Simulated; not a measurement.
# F2GeH2O2: molecular dynamics, part 2 of 2

Purpose: to follow the molecule's vibrations and see whether its bonds hold. The start is relaxed first. Runs: 150 steps of 0.5 fs under a Nosé-Hoover thermostat at 500 K; 150 steps of 0.5 fs at constant energy, with velocities drawn for 700 K. SMILES of the start: [OH][Ge]([OH])([F])[F].

RKS PBE/def2-SVP.

## 6. Frames from the trajectory

Positions (Å) and forces (eV/Å):

```xyz
7
time_fs=9.5 T=525 dE=0.2900
Ge   -0.035   -0.080   -0.108    0.526    2.497   -2.497
F     0.128   -0.166    1.588    0.042   -0.061    1.028
O     1.604   -0.086   -0.890   -0.791   -0.581    1.007
H     2.163   -0.689   -0.336   -0.168    0.341   -0.385
O    -0.792    1.533   -0.746    0.193   -2.503    0.998
H    -1.753    1.285   -0.745    0.341    0.421   -0.112
F    -1.038   -1.429   -0.533   -0.143   -0.115   -0.040
7
time_fs=19.0 T=421 dE=0.5269
Ge   -0.046   -0.093   -0.096    0.377    2.787   -2.564
F     0.136   -0.206    1.613   -0.050    0.051    0.446
O     1.594   -0.002   -0.907   -0.703   -0.917    0.958
H     2.218   -0.696   -0.553   -0.665    0.596   -0.219
O    -0.737    1.583   -0.817    0.050   -2.565    1.119
H    -1.724    1.510   -0.959    0.877   -0.144    0.257
F    -1.049   -1.463   -0.506    0.114    0.192    0.003
7
time_fs=28.0 T=550 dE=0.3304
Ge   -0.051   -0.076   -0.111   -0.310    1.130   -0.383
F     0.141   -0.239    1.650   -0.218    0.266   -0.967
O     1.532    0.055   -0.891    0.479   -0.960    0.213
H     2.175   -0.680   -0.707   -0.659    0.547    0.022
O    -0.654    1.511   -0.822   -0.340   -1.189    0.671
H    -1.617    1.595   -1.046    0.653   -0.416    0.417
F    -1.054   -1.484   -0.483    0.395    0.623    0.026
7
time_fs=37.5 T=451 dE=0.3921
Ge   -0.058   -0.056   -0.124    0.218   -2.059    1.889
F     0.136   -0.254    1.642   -0.249    0.339   -1.064
O     1.487    0.079   -0.877    2.101   -1.640   -0.217
H     2.087   -0.706   -0.714   -0.619    0.941   -0.125
O    -0.584    1.410   -0.794   -2.796    1.825   -0.661
H    -1.572    1.459   -0.948    1.105    0.068    0.266
F    -1.043   -1.477   -0.465    0.241    0.527   -0.088
7
time_fs=47.0 T=587 dE=0.7951
Ge   -0.063   -0.048   -0.120    2.873   -3.441    1.003
F     0.109   -0.258    1.556    0.051    0.139    1.589
O     1.498    0.065   -0.876    2.084   -2.313    0.254
H     2.053   -0.754   -0.633   -0.749    1.494   -0.486
O    -0.577    1.346   -0.771   -5.111    4.572   -1.305
H    -1.592    1.360   -0.635    1.740    0.592   -0.506
F    -1.007   -1.428   -0.436   -0.888   -1.043   -0.549
7
time_fs=56.0 T=330 dE=0.3250
Ge   -0.050   -0.062   -0.112    1.578    1.356   -2.490
F     0.089   -0.257    1.531    0.257    0.056    3.014
O     1.542    0.023   -0.879    0.683   -1.220    0.360
H     2.134   -0.737   -0.607   -0.686    0.838   -0.269
O    -0.670    1.418   -0.791   -1.748    0.686    0.462
H    -1.618    1.591   -0.513    1.066   -0.165   -0.354
F    -1.000   -1.415   -0.428   -1.151   -1.552   -0.724
7
time_fs=65.5 T=428 dE=0.1881
Ge   -0.028   -0.058   -0.129   -0.841    0.886   -0.105
F     0.086   -0.252    1.615    0.043    0.357   -0.364
O     1.566   -0.018   -0.877    0.516   -0.743    0.209
H     2.182   -0.740   -0.571   -0.745    0.644   -0.189
O    -0.752    1.479   -0.796   -0.244   -0.783    0.838
H    -1.658    1.750   -0.470    1.017   -0.668   -0.154
F    -1.035   -1.460   -0.450    0.254    0.306   -0.234
7
time_fs=75.0 T=631 dE=0.3735
Ge   -0.012   -0.042   -0.151   -1.732   -0.570    1.606
F     0.087   -0.228    1.699   -0.058    0.458   -2.385
O     1.587   -0.070   -0.878    0.507   -0.838    0.461
H     2.129   -0.793   -0.447   -0.518    0.724   -0.458
O    -0.804    1.484   -0.769   -0.505   -1.044    1.316
H    -1.671    1.614   -0.266    1.167   -0.233   -0.696
F    -1.063   -1.496   -0.488    1.139    1.503    0.153
```

Reading of run 1. Against a set 500 K the second half averages 509 K with a spread of 99 K. A thermostat time of 3 fs is as short as the fastest vibrations or shorter, so the thermostat can drive swings of its own. The conserved energy strays from its start by at most 0.47 meV/atom, 1.0 % of the mean kinetic energy, which is good for a step of 0.5 fs. The bonds all hold.

## 7. Run 2

150 steps of 0.5 fs at constant energy, with velocities drawn for 700 K, from the relaxed start.

input.yaml

```yaml
crystal:
  periodic: [false, false, false]
  atoms:
    - { symbol: Ge, position_ang: [-0.026377, -0.054294, -0.132093] }
    - { symbol: F, position_ang: [0.124643, -0.146873, 1.602183] }
    - { symbol: O, position_ang: [1.573894, -0.139857, -0.855935] }
    - { symbol: H, position_ang: [2.176043, -0.65527, -0.28499] }
    - { symbol: O, position_ang: [-0.802111, 1.427195, -0.6757] }
    - { symbol: H, position_ang: [-1.772791, 1.317931, -0.681775] }
    - { symbol: F, position_ang: [-1.035202, -1.413933, -0.54779] }
basis:
  gaussian: { orbitals: def2-SVP }
hamiltonian:
  xc: pbe
md:
  timestep: 0.5
  n_steps: 150
  ensemble: nve
  temperature: 700.0
  initial_velocities: maxwell_boltzmann
  seed: 239820
```

Launch:

```
dft run input.yaml --threads 2 --pin off --max-ram 3072MiB --backend cpu --events-out ev --progress --plain --runs-dir out
```

Log (excerpt; [...] marks lines left out):

```text
Warning: RAYON_NUM_THREADS=2 ignored (pool sized by the plan → 2); use --threads N
[...]
Functional definition: PBE
[...]
1049 factors; their error is unknown
[...]
mean field -66049.35659001 eV, -2427.2690848211 hartree, gradient 7.1e-6 eV, S^2 0.000000; 0 other end points of the search recorded, 0 dependent functions left out
[...]
reference -66049.35661864 eV, -2427.2690858733 hartree; 34, 34 occupied and 64, 64 virtual orbitals, 1049 factors
md step     0: t =     0.00 fs  T =   700.0 K  F+E_penalty+E_count = -66049.35659001 eV  E_kin = 0.452410 eV  conserved = -66048.90418002 eV  (27 SCF iters)
[...]
md step    19: t =     9.50 fs  T =   500.0 K  F+E_penalty+E_count = -66049.22713807 eV  E_kin = 0.323172 eV  conserved = -66048.90396596 eV  (26 SCF iters)
[...]
md step    38: t =    19.00 fs  T =   431.5 K  F+E_penalty+E_count = -66049.18241057 eV  E_kin = 0.278879 eV  conserved = -66048.90353159 eV  (26 SCF iters)
[...]
md step    57: t =    28.50 fs  T =   449.5 K  F+E_penalty+E_count = -66049.19301157 eV  E_kin = 0.290541 eV  conserved = -66048.90247020 eV  (25 SCF iters)
[...]
md step    74: t =    37.00 fs  T =   446.7 K  F+E_penalty+E_count = -66049.19193698 eV  E_kin = 0.288700 eV  conserved = -66048.90323721 eV  (24 SCF iters)
md step    75: t =    37.50 fs  T =   404.7 K  F+E_penalty+E_count = -66049.16388860 eV  E_kin = 0.261590 eV  conserved = -66048.90229881 eV  (25 SCF iters)
```

## 8. More of the same log: dynamics from the start

The log, continued (excerpt; [...] marks lines left out):

```text
md step    76: t =    38.00 fs  T =   380.3 K  F+E_penalty+E_count = -66049.14762095 eV  E_kin = 0.245811 eV  conserved = -66048.90181026 eV  (25 SCF iters)
[...]
md step    94: t =    47.00 fs  T =   383.2 K  F+E_penalty+E_count = -66049.14949709 eV  E_kin = 0.247650 eV  conserved = -66048.90184728 eV  (26 SCF iters)
[...]
md step   112: t =    56.00 fs  T =   348.5 K  F+E_penalty+E_count = -66049.12711526 eV  E_kin = 0.225248 eV  conserved = -66048.90186701 eV  (25 SCF iters)
[...]
md step   130: t =    65.00 fs  T =   343.4 K  F+E_penalty+E_count = -66049.12378406 eV  E_kin = 0.221958 eV  conserved = -66048.90182557 eV  (28 SCF iters)
[...]
md step   148: t =    74.00 fs  T =   497.8 K  F+E_penalty+E_count = -66049.22368676 eV  E_kin = 0.321751 eV  conserved = -66048.90193609 eV  (24 SCF iters)
[...]
md step   149: t =    74.50 fs  T =   506.4 K  F+E_penalty+E_count = -66049.22947315 eV  E_kin = 0.327310 eV  conserved = -66048.90216305 eV  (25 SCF iters)
[...]
md step   150: t =    75.00 fs  T =   536.0 K  F+E_penalty+E_count = -66049.24938453 eV  E_kin = 0.346442 eV  conserved = -66048.90294286 eV  (28 SCF iters)
Total energy: -66049.24941335 eV, -2427.2651461514 hartree
Atom 0 at    -0.020612    -0.056110    -0.117931 Å, force     0.465612     0.084740    -0.369721 eV/Å
Atom 1 at     0.065660    -0.015747     1.636179 Å, force    -0.008431    -0.061265    -0.400133 eV/Å
Atom 2 at     1.554571    -0.321649    -0.917281 Å, force     0.189434     0.949553     0.498638 eV/Å
Atom 3 at     2.201137     0.430353    -0.769523 Å, force    -0.855013    -0.804112    -0.087955 eV/Å
Atom 4 at    -0.854783     1.409761    -0.678983 Å, force     1.709226    -0.586406    -1.015214 eV/Å
Atom 5 at    -1.569329     1.595856    -0.094817 Å, force    -1.516279     0.472088     1.187475 eV/Å
Atom 6 at    -0.949756    -1.442688    -0.586935 Å, force     0.015452    -0.054599     0.186909 eV/Å
Dipole moment:     0.102089     0.475745     0.108631 e Å
```

Run time: 3.6 min. Hardware: 2 threads of Arm Neoverse V1, shared host; peak memory 0.12 GiB.

## 9. What the atoms did

One step in 11; energies are changes from step 0:

| time (fs) | T (K) | potential energy change (meV/atom) | total energy change (meV/atom) |
| --- | --- | --- | --- |
| 0.0 | 700 | 0.0 | 0.00 |
| 5.5 | 541 | 14.9 | 0.20 |
| 11.0 | 375 | 30.4 | 0.34 |
| 16.5 | 380 | 29.8 | 0.27 |
| 22.0 | 462 | 22.0 | 0.03 |
| 27.5 | 520 | 16.6 | 0.01 |
| 33.0 | 436 | 24.7 | 0.25 |
| 38.5 | 385 | 29.4 | 0.29 |
| 44.0 | 445 | 23.7 | 0.17 |
| 49.5 | 474 | 20.9 | 0.06 |
| 55.0 | 419 | 26.0 | 0.11 |
| 60.5 | 330 | 34.5 | 0.28 |
| 66.0 | 384 | 29.4 | 0.19 |
| 71.5 | 544 | 14.5 | 0.09 |
| 75.0 | 536 | 15.3 | 0.18 |

time (fs), T (K) and a bar:
```
      0.0        700 ##############################
      3.5        612 #######################
      6.5        478 ###########
     10.0        457 ##########
     13.0        452 #########
     16.5        380 ###
     19.5        393 ####
     23.0        459 ##########
     26.0        471 ###########
     29.5        428 #######
     32.5        463 ##########
     36.0        502 #############
     39.0        411 ######
     42.5        380 ###
     45.5        477 ###########
     49.0        473 ###########
     52.0        386 ####
     55.5        378 ###
     58.5        415 ######
     62.0        385 ###
     65.0        343 
     68.5        435 ########
     71.5        544 #################
     75.0        536 ################
```

## 10. Frames from the trajectory

Positions (Å) and forces (eV/Å):

```xyz
7
time_fs=9.5 T=500 dE=0.1295
Ge   -0.029   -0.053   -0.140   -0.016   -0.707    0.371
F     0.155   -0.104    1.623   -0.309   -0.082   -0.773
O     1.611   -0.133   -0.802   -0.284   -0.222   -0.085
H     2.009   -1.015   -0.634   -0.110    0.229    0.001
O    -0.821    1.450   -0.662    0.813   -0.533    0.122
H    -1.754    1.234   -0.549   -0.920    0.191   -0.047
F    -1.063   -1.463   -0.586    0.825    1.123    0.411
7
time_fs=19.0 T=432 dE=0.1742
Ge   -0.033   -0.059   -0.143   -0.350   -0.179    0.516
F     0.173   -0.066    1.613   -0.389   -0.140   -0.654
O     1.636   -0.145   -0.751   -0.665   -0.697   -0.286
H     1.729   -1.092   -1.019    0.287    0.425    0.000
O    -0.841    1.441   -0.640    1.776   -0.271   -0.197
H    -1.777    1.381   -0.509   -1.538   -0.117    0.234
F    -1.055   -1.465   -0.607    0.879    0.980    0.386
7
time_fs=28.0 T=489 dE=0.1369
Ge   -0.039   -0.067   -0.140    0.198    0.501    0.270
F     0.174   -0.035    1.578   -0.253   -0.155    0.243
O     1.630   -0.185   -0.716   -0.434   -0.408   -0.541
H     1.650   -0.900   -1.394    0.162    0.308    0.178
O    -0.850    1.419   -0.619    2.048    0.025   -0.597
H    -1.774    1.498   -0.459   -1.761   -0.115    0.428
F    -1.014   -1.429   -0.611    0.041   -0.156    0.019
7
time_fs=37.5 T=405 dE=0.1927
Ge   -0.043   -0.070   -0.135    1.159    1.058   -0.304
F     0.164   -0.010    1.554   -0.069   -0.211    1.109
O     1.603   -0.245   -0.705    0.293   -0.066   -0.803
H     1.686   -0.478   -1.663   -0.179    0.162    0.627
O    -0.849    1.407   -0.612    2.195    0.306   -1.075
H    -1.734    1.419   -0.321   -2.414    0.083    0.759
F    -0.971   -1.400   -0.615   -0.986   -1.333   -0.314
7
time_fs=47.0 T=383 dE=0.2071
Ge   -0.036   -0.062   -0.132    0.521    0.212   -0.096
F     0.150    0.005    1.575   -0.168   -0.269    0.606
O     1.588   -0.307   -0.723    0.385    0.558   -1.213
H     1.641    0.025   -1.661    0.096   -0.366    0.793
O    -0.859    1.416   -0.622    2.265    0.095   -1.251
H    -1.687    1.346   -0.203   -2.613    0.198    1.063
F    -0.966   -1.424   -0.630   -0.486   -0.427    0.096
7
time_fs=56.0 T=349 dE=0.2295
Ge   -0.023   -0.052   -0.130   -0.794   -0.810    0.331
F     0.131    0.008    1.619   -0.219   -0.239   -0.475
O     1.589   -0.346   -0.773   -0.066    1.145   -0.778
H     1.703    0.369   -1.457    0.278   -0.652    0.402
O    -0.878    1.427   -0.636    2.782   -0.469   -1.344
H    -1.694    1.474   -0.193   -2.404    0.187    1.279
F    -0.981   -1.465   -0.641    0.423    0.838    0.585
7
time_fs=65.5 T=351 dE=0.2274
Ge   -0.018   -0.051   -0.124   -0.739   -0.608   -0.004
F     0.101    0.000    1.647   -0.123   -0.181   -0.925
O     1.582   -0.349   -0.846   -0.115    1.119   -0.150
H     2.004    0.496   -1.173   -0.461   -0.791    0.379
O    -0.882    1.426   -0.655    2.888   -0.923   -1.397
H    -1.667    1.611   -0.194   -2.172    0.340    1.454
F    -0.980   -1.475   -0.628    0.722    1.044    0.644
7
time_fs=75.0 T=536 dE=0.1072
Ge   -0.021   -0.056   -0.118    0.466    0.085   -0.370
F     0.066   -0.016    1.636   -0.008   -0.061   -0.400
O     1.555   -0.322   -0.917    0.189    0.950    0.499
H     2.201    0.430   -0.769   -0.855   -0.804   -0.088
O    -0.855    1.410   -0.679    1.709   -0.586   -1.015
H    -1.569    1.596   -0.095   -1.516    0.472    1.188
F    -0.950   -1.443   -0.587    0.015   -0.055    0.187
```

Reading of run 2. The total energy strays from its start by at most 0.34 meV/atom, 0.8 % of the mean kinetic energy, which is good for a step of 0.5 fs. No bond forms or breaks.

## 11. Results

This closing draws on all 2 parts.

```
                                     quantity                                    value
                      relaxation of the start                 11 moves, 0.226 eV lower
                                run 1: length                      150 steps of 0.5 fs
      run 1: temperature, first and last step                            500 and 631 K
              run 1: temperature, second half            mean 509 K, from 330 to 758 K
         run 1: potential energy, second half  +57 meV/atom from this run's first step
run 1: largest change of the conserved energy                            0.47 meV/atom
                run 1: bonds formed or broken                                        0
                                run 2: length                      150 steps of 0.5 fs
      run 2: temperature, first and last step                            700 and 536 K
              run 2: temperature, second half            mean 426 K, from 330 to 568 K
         run 2: potential energy, second half  +25 meV/atom from this run's first step
    run 2: largest change of the total energy                            0.34 meV/atom
                run 2: bonds formed or broken                                        0
```

**Reading.** Mean temperatures of the second halves: 509 K, 426 K. No bond formed or broke in any run. A run of 75 fs with 7 atoms shows the motion but fixes no equilibrium value. The nuclei move classically, without zero-point motion, which matters most for hydrogen.
